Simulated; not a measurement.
## C2H7AsOSi, SMILES CC(=O)[SiH2][AsH2]: energies of removing a hydrogen, step by step

With the program through its Python package.

Run as a notebook:

```python
import dft as az
```

```python
def single_point(molecule, charge=0, unpaired=0):
    calc = (
        molecule.calculation()
        .basis(gaussian="def2-SVPD")
        .functional("r2scan0")
    )
    if charge:
        calc = calc.charge(charge)
    if unpaired:
        calc = calc.spin("collinear", total=unpaired)
    report = calc.run(threads=1, backend="cpu").report
    if report["published_state_doubts"]:
        print("  doubts:", report["published_state_doubts"])
    return report["free_energy_ev"]
```

```python
GEOMETRY = """
C    -1.48780    1.02160   -0.15020
C    -1.11390   -0.27380    0.50280
O    -1.91730   -0.82480    1.23770
Si    0.53560   -1.07460    0.23390
As    1.90450    0.13870   -1.20080
H    -0.67000    1.41030   -0.78810
H    -1.71600    1.77720    0.63030
H    -2.38760    0.87110   -0.78260
H     0.32780   -2.41600   -0.33100
H     1.21400   -1.21020    1.53130
H     3.17060   -0.66610   -0.76030
H     2.14000    1.24670   -0.12300
"""
```

```python
def without(molecule, index):
    rest = az.Crystal.molecule()
    for i, site in enumerate(molecule.cartesian_sites):
        if i != index:
            rest = rest.atom(site.symbol, site.position_ang)
    return rest
```

```python
c2h7asosi = az.Crystal.molecule()
for line in GEOMETRY.strip().splitlines():
    symbol, *xyz = line.split()
    c2h7asosi = c2h7asosi.atom(symbol, [float(v) for v in xyz])

whole = single_point(c2h7asosi, 0)
hydrogen = single_point(az.Crystal.molecule().atom("H", (0, 0, 0)), 0, 1)
print(f"E(molecule) = {whole:.5f} eV, E(H) = {hydrogen:.5f} eV")
for index in [7, 9, 11]:
    radical = single_point(without(c2h7asosi, index), 0, 1)
    print(f"H{index}: homolysis {23.060548 * (radical + hydrogen - whole):.1f} kcal/mol")
    anion = single_point(without(c2h7asosi, index), -1)
    print(f"H{index}: loss of a proton {23.060548 * (anion - whole):.1f} kcal/mol")
```

    E(molecule) = -72936.57975 eV, E(H) = -13.58464 eV
    H7: homolysis 108.8 kcal/mol
    H7: loss of a proton 378.7 kcal/mol
    H9: homolysis 85.9 kcal/mol
    H9: loss of a proton 365.7 kcal/mol
    H11: homolysis 75.4 kcal/mol
    H11: loss of a proton 348.7 kcal/mol

Total energies depend on the basis set; only differences at equal settings carry meaning. The geometry is a force-field or estimated start, not a minimum of this method, and the basis set is short of its limit. All parts are taken at fixed geometry, without zero-point energy. Hardware and time: 3.3 min on 1 thread of Arm Neoverse V1 (shared host), peak memory 0.77 GiB.

(Lines on the test bed's own set-up are left out of the output.)
